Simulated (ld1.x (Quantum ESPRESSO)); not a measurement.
**Pseudopotential generation for terbium: TM, PBEsol**

Aim: build the potential from the settings below, then test how well it stands in for the atom: other configurations, scattering, ghost states and the plane-wave cutoff that it needs.

Method: ld1.x (Quantum ESPRESSO) 7.5, PBEsol, scalar-relativistic.

### Step 1. Starting point

Typed settings, in words:

- element: terbium (Tb, Z = 65)
- type: norm-conserving Troullier–Martins (Kleinman–Bylander form)
- frozen core: [Xe]
- valence charge: 11
- reference configuration: 4f9 5d0 6s1.5 6p0 (charge +0.5)
- partial waves: 6s (bound): rc 3.30 bohr; 5d (bound, empty): rc 3.50 bohr; 4f (bound): rc 0.85 bohr; 6p (bound, empty): rc 3.25 bohr
- local potential: the p channel
- core correction: Bessel-smoothed model core inside 0.55 bohr

The nodes and maxima of the atom's own shells, from an earlier all-electron run, set the scale for the radii.

All-electron outer shells of the reference configuration (PBEsol, scalar-relativistic, ld1.x):

```csv
shell,level (eV),outermost node (bohr),outermost maximum (bohr)
5s,-50.59,0.64,1.18
5p,-27.91,0.69,1.35
6s,-6.16,1.60,3.41
4f,-6.10,–,0.56
5d,-4.01,0.78,2.07
6p,-3.18,1.94,4.48
```

### Step 2. The generation run

Input file Tb.in:

```
 &input
   title='Tb', zed=65., rel=1, dft='PBESOL', iswitch=3,
   config='[Xe] 4f9 5d0 6s1.5 6p0',
   nld=4, rlderiv=3.80, eminld=-2.0, emaxld=5.0, deld=0.02
 /
 &inputp
   pseudotype=2, tm=.true., lloc=1,
   nlcc=.true., new_core_ps=.true., rcore=0.55,
   file_pseudopw='Tb.UPF', file_wfcaegen='ae.wfc', file_wfcncgen='nc.wfc', file_beta='beta', file_chi='chi'
 /
4
6S  1  0   1.50   0.00  3.30  3.30  0.0
5D  3  2   0.00   0.00  3.50  3.50  0.0
4F  4  3   9.00   0.00  0.85  0.85  0.0
6P  2  1   0.00   0.00  3.25  3.25  0.0
 &test
   configts(1)='4f9 5d0 6s1.5 6p0'
 /
```

Run with:

```sh
$ ld1.x < Tb.in > Tb.out
```

Output in Tb.out (without the banner and most projector matrices):

```text
     Program LD1 v.7.5
     --------------------------- All-electron run ----------------------------

     Tb
     scalar relativistic calculation

     atomic number is 65.00
     dft =PBESOL   lsd =0 sic =0 latt =0  beta=0.20 tr2=1.0E-14
     Exchange-correlation= PBESOL
                           (   1   4  10   8   0   0   0)
     mesh =1263 r(mesh) =  99.54529 a.u. xmin = -7.00 dx = 0.01250
     1 Ry =  13.60569312 eV, c = 137.03599908

     n l     nl                  e(Ry)          e(Ha)          e(eV)
     1 0     1S 1( 2.00)     -3810.4587     -1905.2293    -51843.9315
     2 0     2S 1( 2.00)      -631.8591      -315.9296     -8596.8817
     2 1     2P 1( 6.00)      -561.5307      -280.7653     -7640.0139
     3 0     3S 1( 2.00)      -140.2980       -70.1490     -1908.8522
     3 1     3P 1( 6.00)      -118.6136       -59.3068     -1613.8201
     4 0     4S 1( 2.00)       -27.9450       -13.9725      -380.2118
     4 1     4P 1( 6.00)       -20.8060       -10.4030      -283.0804
     3 2     3D 1(10.00)       -90.3561       -45.1781     -1229.3577
     5 0     5S 1( 2.00)        -3.7180        -1.8590       -50.5864
     5 1     5P 1( 6.00)        -2.0517        -1.0258       -27.9144
     4 2     4D 1(10.00)       -11.0121        -5.5060      -149.8271
     4 3     4F 1( 9.00)        -0.4487        -0.2244        -6.1049
     5 2     5D 1( 0.00)        -0.2949        -0.1475        -4.0128
     6 0     6S 1( 1.50)        -0.4526        -0.2263        -6.1585
     6 1     6P 1( 0.00)        -0.2338        -0.1169        -3.1805

     final scf error:  3.8E-15 reached in  36 iterations

     Etot =  -23409.848906 Ry,  -11704.924453 Ha, -318507.220265 eV

     Ekin =   25196.383534 Ry,   12598.191767 Ha,  342814.262178 eV
     Encl =  -57206.714379 Ry,  -28603.357190 Ha, -778337.000416 eV
     Eh   =    9104.201985 Ry,    4552.100993 Ha,  123868.978343 eV
     Exc  =    -503.720046 Ry,    -251.860023 Ha,   -6853.460371 eV

     normalization and overlap integrals

     s(1S/1S) =  1.000000  <r> =   0.0215  <r2> =    0.0006  r(max) =   0.0136
     s(2S/2S) =  1.000000  <r> =   0.0915  <r2> =    0.0099  r(max) =   0.0772
     s(2P/2P) =  1.000000  <r> =   0.0809  <r2> =    0.0080  r(max) =   0.0632
     s(3S/3S) =  1.000000  <r> =   0.2395  <r2> =    0.0655  r(max) =   0.2205
     s(3P/3P) =  1.000000  <r> =   0.2382  <r2> =    0.0657  r(max) =   0.2150
     s(4S/4S) =  1.000000  <r> =   0.5416  <r2> =    0.3311  r(max) =   0.5031
     s(4P/4P) =  1.000000  <r> =   0.5738  <r2> =    0.3746  r(max) =   0.5289
     s(3D/3D) =  1.000000  <r> =   0.2166  <r2> =    0.0551  r(max) =   0.1761
     s(5S/5S) =  1.000000  <r> =   1.3263  <r2> =    1.9818  r(max) =   1.1772
     s(5P/5P) =  1.000000  <r> =   1.5716  <r2> =    2.8154  r(max) =   1.3507
     s(4D/4D) =  1.000000  <r> =   0.6240  <r2> =    0.4521  r(max) =   0.5491
     s(4F/4F) =  1.000000  <r> =   0.9062  <r2> =    1.1436  r(max) =   0.5561
     s(5D/5D) =  1.000000  <r> =   3.0292  <r2> =   11.3215  r(max) =   2.0660
     s(6S/6S) =  1.000000  <r> =   3.9297  <r2> =   17.4491  r(max) =   3.4063
     s(6P/6P) =  1.000000  <r> =   5.2388  <r2> =   31.1486  r(max) =   4.4844

     ------------------------ End of All-electron run ------------------------

     --------------------- Generating NC pseudopotential ---------------------

      Generating local pot.: lloc=1, matching radius rcloc =   3.2500

      Computing core charge for nlcc:

       r > 0.56 : true rho core
      Core charge pseudized with two Bessel functions
      Integrated core pseudo-charge :  30.87

      Wfc   6S  rcut= 3.322  Using Troullier-Martins method

      Wfc   5D  rcut= 3.492  Using Troullier-Martins method

      Wfc   4F  rcut= 0.840  Using Troullier-Martins method

     ------------------- End of pseudopotential generation -------------------

     [... the all-electron block is printed once more ...]


     Computing logarithmic derivative in   3.78817
     Computing logarithmic derivative in   3.78817
     Computing the partial wave expansion
     R is outside the sphere for l=    0 j= 0.00
       no projector for channel:   1
     R is outside the sphere for l=    2 j= 0.00
     R is outside the sphere for l=    3 j= 0.00

     ---------------------- Testing the pseudopotential ----------------------

     Tb
     scalar relativistic calculation

     atomic number is 65.00   valence charge is 11.00
     dft =PBESOL   lsd =0 sic =0 latt =0  beta=0.20 tr2=1.0E-14
     mesh =1263 r(mesh) =  99.54529 xmin = -7.00 dx = 0.01250

     n l     nl             e AE (Ry)        e PS (Ry)    De AE-PS (Ry)
     4 3     4F   1( 9.00)       -0.44870       -0.44841       -0.00029
     3 2     5D   1( 0.00)       -0.29494       -0.29494        0.00000
     1 0     6S   1( 1.50)       -0.45264       -0.45264        0.00000
     2 1     6P   1( 0.00)       -0.23376       -0.23376       -0.00000

     eps = 5.8E-15  iter = 11

     Etot =  -23409.848906 Ry,  -11704.924453 Ha, -318507.220265 eV
     Etotps =  -184.795698 Ry,     -92.397849 Ha,   -2514.273553 eV

     Ekin =     322.380905 Ry,     161.190452 Ha,    4386.215656 eV
     Encl =    -184.575570 Ry,     -92.287785 Ha,   -2511.278569 eV
     Ehrt =      92.739312 Ry,      46.369656 Ha,    1261.782622 eV
     Ecxc =    -119.182996 Ry,     -59.591498 Ha,   -1621.567264 eV
     (Ecc =     -88.700931 Ry,     -44.350466 Ha,   -1206.837648 eV)
     Epseu=    -296.157348 Ry,    -148.078674 Ha,   -4029.425998 eV

     ---------------------- End of pseudopotential test ----------------------
```

Run time: 2.5 s. Hardware: 1 thread of Neoverse-V1, shared host. This counts the later configuration tests of the new file too.

Partial waves on a coarse radial grid (AE all-electron, PS pseudo):

| r (bohr) | 5d AE | 5d PS |
| --- | --- | --- |
| 0.175 | 0.1281 | 0.0021 |
| 0.350 | -0.1604 | 0.0158 |
| 0.525 | -0.2226 | 0.0500 |
| 0.700 | -0.0842 | 0.1083 |
| 0.875 | 0.1007 | 0.1879 |
| 1.050 | 0.2643 | 0.2810 |
| 1.225 | 0.3894 | 0.3759 |
| 1.400 | 0.4773 | 0.4615 |
| 1.575 | 0.5345 | 0.5290 |
| 1.750 | 0.5680 | 0.5743 |
| 1.925 | 0.5842 | 0.5979 |
| 2.100 | 0.5877 | 0.6033 |
| 2.275 | 0.5823 | 0.5958 |
| 2.450 | 0.5710 | 0.5803 |
| 2.625 | 0.5556 | 0.5609 |
| 2.800 | 0.5378 | 0.5401 |
| 2.975 | 0.5184 | 0.5191 |
| 3.150 | 0.4982 | 0.4983 |
| 3.325 | 0.4775 | 0.4775 |
| 3.500 | 0.4566 | 0.4566 |
| 3.675 | 0.4356 | 0.4356 |
| 3.850 | 0.4146 | 0.4146 |
| 4.025 | 0.3937 | 0.3937 |
| 4.200 | 0.3730 | 0.3730 |
| 4.375 | 0.3526 | 0.3526 |
| 4.550 | 0.3327 | 0.3327 |

### Step 3. Transferability test

Input file Tb.test.in:

```
 &input
   title='Tb', zed=65., rel=1, dft='PBESOL', iswitch=2,
   config='[Xe] 4f9 5d0 6s1.5 6p0'
 /
 &test
   file_pseudo='Tb.UPF', nconf=8,
   configts(1)='4f9 5d0 6s1.5 6p0',
   configts(2)='4f9 5d0 6s2 6p0',
   configts(3)='4f9 5d0 6s1 6p0',
   configts(4)='4f9 5d0 6s0 6p0',
   configts(5)='4f9 5d0 6s0 6p1',
   configts(6)='4f9 5d0.5 6s1.5 6p0',
   configts(7)='4f10 5d0 6s0 6p0',
   configts(8)='4f8 5d1 6s1 6p0'
 /
```

Run with:

```sh
$ ld1.x < Tb.test.in > Tb.test.out
```

Tb.test.out, the pseudopotential blocks, each with the warnings that came before it:

```text
     ---------------------- Testing the pseudopotential ----------------------

     Tb
     scalar relativistic calculation

     atomic number is 65.00   valence charge is 11.00
     dft =PBESOL   lsd =0 sic =0 latt =0  beta=0.20 tr2=1.0E-14
     mesh =1263 r(mesh) =  99.54529 xmin = -7.00 dx = 0.01250

     n l     nl             e AE (Ry)        e PS (Ry)    De AE-PS (Ry)
     4 3     4F   1( 9.00)       -0.44870       -0.44841       -0.00029
     3 2     5D   1( 0.00)       -0.29494       -0.29494       -0.00000
     1 0     6S   1( 1.50)       -0.45264       -0.45264        0.00000
     2 1     6P   1( 0.00)       -0.23376       -0.23376       -0.00000

     eps = 3.7E-15  iter =  6

     Etot =  -23409.848906 Ry,  -11704.924453 Ha, -318507.220266 eV
     Etotps =  -184.795696 Ry,     -92.397848 Ha,   -2514.273536 eV

     Ekin =     322.380909 Ry,     161.190454 Ha,    4386.215713 eV
     Encl =    -184.575571 Ry,     -92.287786 Ha,   -2511.278579 eV
     Ehrt =      92.739313 Ry,      46.369656 Ha,    1261.782632 eV
     Ecxc =    -119.182996 Ry,     -59.591498 Ha,   -1621.567267 eV
     (Ecc =     -88.700931 Ry,     -44.350466 Ha,   -1206.837648 eV)
     Epseu=    -296.157351 Ry,    -148.078675 Ha,   -4029.426034 eV

     ---------------------- End of pseudopotential test ----------------------

     ---------------------- Testing the pseudopotential ----------------------

     Tb
     [...]
     n l     nl             e AE (Ry)        e PS (Ry)    De AE-PS (Ry)
     4 3     4F   1( 9.00)       -0.22576       -0.22474       -0.00102
     3 2     5D   1( 0.00)       -0.09690       -0.09582       -0.00108
     1 0     6S   1( 2.00)       -0.27360       -0.27296       -0.00064
     2 1     6P   1( 0.00)       -0.08480       -0.08489        0.00009

     eps = 4.7E-15  iter = 14

     Etot =  -23410.029872 Ry,  -11705.014936 Ha, -318509.682433 eV
     Etotps =  -184.976550 Ry,     -92.488275 Ha,   -2516.734171 eV
     dEtot_ae =      -0.180966 Ry
     dEtot_ps =      -0.180853 Ry,   Delta E=      -0.000113 Ry

     [...]
     ---------------------- End of pseudopotential test ----------------------

     ---------------------- Testing the pseudopotential ----------------------

     Tb
     [...]
     n l     nl             e AE (Ry)        e PS (Ry)    De AE-PS (Ry)
     4 3     4F   1( 9.00)       -0.69342       -0.69488        0.00147
     3 2     5D   1( 0.00)       -0.51242       -0.51450        0.00208
     1 0     6S   1( 1.00)       -0.64166       -0.64302        0.00137
     2 1     6P   1( 0.00)       -0.39401       -0.39491        0.00089

     eps = 1.2E-15  iter =  9

     Etot =  -23409.575763 Ry,  -11704.787881 Ha, -318503.503969 eV
     Etotps =  -184.522131 Ry,     -92.261065 Ha,   -2510.551488 eV
     dEtot_ae =       0.273143 Ry
     dEtot_ps =       0.273565 Ry,   Delta E=      -0.000423 Ry

     [...]
     ---------------------- End of pseudopotential test ----------------------

     Warning: n=4, l=3 expected 0 nodes, found 1
     ---------------------- Testing the pseudopotential ----------------------

     Tb
     [...]
     n l     nl             e AE (Ry)        e PS (Ry)    De AE-PS (Ry)
     4 3     4F   1( 9.00)       -1.23856       -1.24597        0.00742  !
     3 2     5D   1( 0.00)       -0.99389       -1.00216        0.00827  !
     1 0     6S   1( 0.00)       -1.04021       -1.04665        0.00643  !
     2 1     6P   1( 0.00)       -0.72765       -0.73971        0.01206  !

     eps = 6.5E-15  iter = 10

     Etot =  -23408.736860 Ry,  -11704.368430 Ha, -318492.090118 eV
     Etotps =  -183.679383 Ry,     -91.839691 Ha,   -2499.085313 eV
     dEtot_ae =       1.112045 Ry
     dEtot_ps =       1.116314 Ry,   Delta E=      -0.004268 Ry

     [...]
     ---------------------- End of pseudopotential test ----------------------

     ---------------------- Testing the pseudopotential ----------------------

     Tb
     [...]
     n l     nl             e AE (Ry)        e PS (Ry)    De AE-PS (Ry)
     4 3     4F   1( 9.00)       -0.79037       -0.78951       -0.00086
     3 2     5D   1( 0.00)       -0.58444       -0.58623        0.00180
     1 0     6S   1( 0.00)       -0.69377       -0.69461        0.00083
     2 1     6P   1( 1.00)       -0.44694       -0.44693       -0.00001

     eps = 7.6E-15  iter = 11

     Etot =  -23409.328699 Ry,  -11704.664349 Ha, -318500.142494 eV
     Etotps =  -184.274222 Ry,     -92.137111 Ha,   -2507.178521 eV
     dEtot_ae =       0.520207 Ry
     dEtot_ps =       0.521474 Ry,   Delta E=      -0.001267 Ry

     [...]
     ---------------------- End of pseudopotential test ----------------------

     ---------------------- Testing the pseudopotential ----------------------

     Tb
     [...]
     n l     nl             e AE (Ry)        e PS (Ry)    De AE-PS (Ry)
     4 3     4F   1( 9.00)       -0.19059       -0.17940       -0.01119  !
     3 2     5D   1( 0.50)       -0.07945       -0.07723       -0.00221
     1 0     6S   1( 1.50)       -0.26212       -0.26174       -0.00039
     2 1     6P   1( 0.00)       -0.08102       -0.08184        0.00082

     eps = 3.9E-15  iter = 14

     Etot =  -23409.939965 Ry,  -11704.969982 Ha, -318508.459185 eV
     Etotps =  -184.885985 Ry,     -92.442992 Ha,   -2515.501968 eV
     dEtot_ae =      -0.091059 Ry
     dEtot_ps =      -0.090288 Ry,   Delta E=      -0.000771 Ry

     [...]
     ---------------------- End of pseudopotential test ----------------------

     BEWARE! Errors in PS-KS equations
     Warning: n=1, l=0 expected 0 nodes, found 4
     Warning: n=2, l=1 expected 0 nodes, found 2
     Warning: n=3, l=2 expected 0 nodes, found 3
     ---------------------- Testing the pseudopotential ----------------------

     Tb
     [...]
     n l     nl             e AE (Ry)        e PS (Ry)    De AE-PS (Ry)
     4 3     4F   1(10.00)       -0.26119       -0.02351       -0.23768  !
     3 2     5D   1( 0.00)       -0.34935       -0.34935        0.00000
     1 0     6S   1( 0.00)       -0.52947       -0.52947        0.00000
     2 1     6P   1( 0.00)       -0.31611       -0.31611        0.00000

     eps = 6.2E-28  iter =  7

     Etot =  -23409.452635 Ry,  -11704.726317 Ha, -318501.828725 eV
     Etotps =   -88.936004 Ry,     -44.468002 Ha,   -1210.035974 eV
     dEtot_ae =       0.396271 Ry
     dEtot_ps =      95.859693 Ry,   Delta E=     -95.463422 Ry

     [...]
     ---------------------- End of pseudopotential test ----------------------

     BEWARE! Errors in PS-KS equations
     ---------------------- Testing the pseudopotential ----------------------

     Tb
     [...]
     n l     nl             e AE (Ry)        e PS (Ry)    De AE-PS (Ry)
     4 3     4F   1( 8.00)       -1.13323       -0.08151       -1.05172  !
     3 2     5D   1( 1.00)       -0.61526       -0.04558       -0.56968  !
     1 0     6S   1( 1.00)       -0.69272       -0.08320       -0.60952  !
     2 1     6P   1( 0.00)       -0.42253       -0.42253        0.00000

     eps = 1.7E-15  iter = 29

     Etot =  -23409.229536 Ry,  -11704.614768 Ha, -318498.793315 eV
     Etotps =   -89.481765 Ry,     -44.740883 Ha,   -1217.461435 eV
     dEtot_ae =       0.619369 Ry
     dEtot_ps =      95.313931 Ry,   Delta E=     -94.694562 Ry

     [...]
     ---------------------- End of pseudopotential test ----------------------
```

2 tests gave no usable energy difference (4f10 5d0 6s0 6p0; 4f8 5d1 6s1 6p0).

The tests as a table, with energies relative to 4f9 5d0 6s1.5 6p0. A star marks tests that logged a warning.

| valence configuration | charge | ΔE all-electron (eV) | error AE − PS (meV) |
| --- | --- | --- | --- |
| 4f9 5d0 6s2 6p0 | 0 | -2.462 | -1.5 |
| 4f9 5d0 6s1 6p0 | +1 | 3.716 | -5.8 |
| 4f9 5d0 6s0 6p0 * | +2 | 15.130 | -58 |
| 4f9 5d0 6s0 6p1 | +1 | 7.078 | -17 |
| 4f9 5d0.5 6s1.5 6p0 | 0 | -1.239 | -10 |

### Step 4. Does it scatter like the atom?

Taken from the files of the generation run. The phase is arctan(r·u′/u) with u = r·R, unwrapped, with energies in Ry. A pole is an energy at which the radial function vanishes at the test radius. The pseudo phase is shifted by a multiple of π to meet the all-electron one at the reference energy. Levels narrower than the energy grid can be missing from the poles. The last column is the largest difference on the grid between −1 and +1 Ry.

| channel | radius (bohr) | reference (Ry) | poles AE | poles PS | window around the reference with phases within 0.05 rad (Ry) | largest difference near zero (rad) |
| --- | --- | --- | --- | --- | --- | --- |
| s | 3.79 | -0.45 | 0.50, 4.80 | 0.56, 4.64 | below 1.5 | 0.020 |
| p | 3.79 | -0.23 | 1.32 | 0.71, 2.72 | -1.9 to 0.0 | 0.237 |
| d | 3.79 | -0.29 | -0.00, 2.90 | 0.02, 4.20 | below 0.4 | 0.236 |
| f | 3.79 | -0.45 | -0.45, 1.91 | -0.45, 3.49 | -0.4 to -0.1 | 1.378 |

Phases (rad) along the scan:

| E (Ry) | f AE | f PS | s AE | s PS |
| --- | --- | --- | --- | --- |
| -2.00 | 1.395 | 1.398 | 1.334 | 1.367 |
| -1.52 | 1.373 | 1.378 | 1.269 | 1.280 |
| -1.04 | 1.340 | 1.349 | 1.107 | 1.115 |
| -0.56 | 1.263 | 1.284 | 0.146 | 0.149 |
| -0.08 | -1.932 | -1.881 | -1.313 | -1.307 |
| 0.40 | -2.235 | -2.016 | -1.546 | -1.534 |
| 0.88 | -3.776 | -2.398 | -1.650 | -1.630 |
| 1.36 | -4.519 | -3.658 | -1.748 | -1.708 |
| 1.84 | -4.696 | -4.350 | -1.930 | -1.818 |
| 2.32 | -4.805 | -4.546 | -2.804 | -2.113 |
| 2.80 | -4.956 | -4.636 | -4.272 | -3.701 |
| 3.28 | -5.663 | -4.692 | -4.529 | -4.434 |
| 3.76 | -7.468 | -4.736 | -4.620 | -4.592 |
| 4.24 | -7.711 | -4.780 | -4.671 | -4.667 |
| 4.72 | -7.795 | -4.837 | -4.707 | -4.721 |

### Step 5. Cutoff and ghost test in a Bessel basis

A separate test, outside the generator: the pseudo-atom's Hamiltonian at the reference potential is diagonalised in spherical Bessel functions j_l(qr) that vanish at 20 bohr, with q² up to the cutoff.

All-electron valence levels (Ry): 6s -0.4526, 5d -0.2949, 4f -0.4487, 6p -0.2338. The lowest levels of each channel (Ry) by cutoff; the last column sums, over occupied levels, occupation times the distance from the level at 400 Ry. A positive value at high cutoff is not a bound level.

| cutoff (Ry) | s #1 | s #2 | d #1 | f #1 | p #1 | Σ f·Δε (mRy) |
| --- | --- | --- | --- | --- | --- | --- |
| 8 | -2.1303 | -0.4520 | -0.2603 | 0.0171 | -0.2316 | 4168.2 |
| 18 | -2.1345 | -0.4526 | -0.2949 | 0.0171 | -0.2337 | 4167.2 |
| 35 | -2.1364 | -0.4526 | -0.2949 | 0.0171 | -0.2338 | 4167.2 |
| 55 | -2.1366 | -0.4526 | -0.2949 | 0.0171 | -0.2338 | 4167.2 |
| 90 | -2.1367 | -0.4526 | -0.2949 | 0.0171 | -0.2338 | 4167.2 |
| 140 | -2.1367 | -0.4526 | -0.2949 | 0.0171 | -0.2338 | 4167.0 |
| 230 | -2.1367 | -0.4526 | -0.2949 | 0.0159 | -0.2338 | 4155.9 |
| 400 | -2.1367 | -0.4526 | -0.2949 | -0.4459 | -0.2338 | 0.0 |

The sum stays within 10 mRy only somewhere over 300 Ry and within 1 mRy only somewhere over 300 Ry. The sum leaves out empty levels, which can need more. Ghost test: ghost state, bound below the all-electron valence or empty levels of the same l: s at -29.1 eV.

### Step 6. What came out

| quantity | value |
| --- | --- |
| cutoffs for 10 and 1 mRy, occupied levels | over 300 Ry and over 300 Ry |
| bound ghosts | s at -29.07 eV |
| largest test error (AE − PS) | -58 meV, for 4f9 5d0 6s0 6p0 (one of 3 tests with a warning) (2 tests unsolved) |
| largest phase difference near zero energy, channels read | 1.378 rad |

**Reading.** It has a bound ghost (s), a state that the atom doesn't have, and that rules the file out. The worst unpolarised test, 4f9 5d0 6s0 6p0, is off by 58 meV on 15.1 eV; by total energies transferability rates as fair where solved. Of the tests 2 gave no usable energy difference, which is a warning in itself. By its cutoff, over 300 Ry for the looser tolerance, it is very hard. The slowest occupied level is 4f: taken alone it needs over 300 Ry to come within 1 mRy, against 8 Ry for 6s. Of the channels read, f scatters worst near zero energy, by up to 1.38 rad.
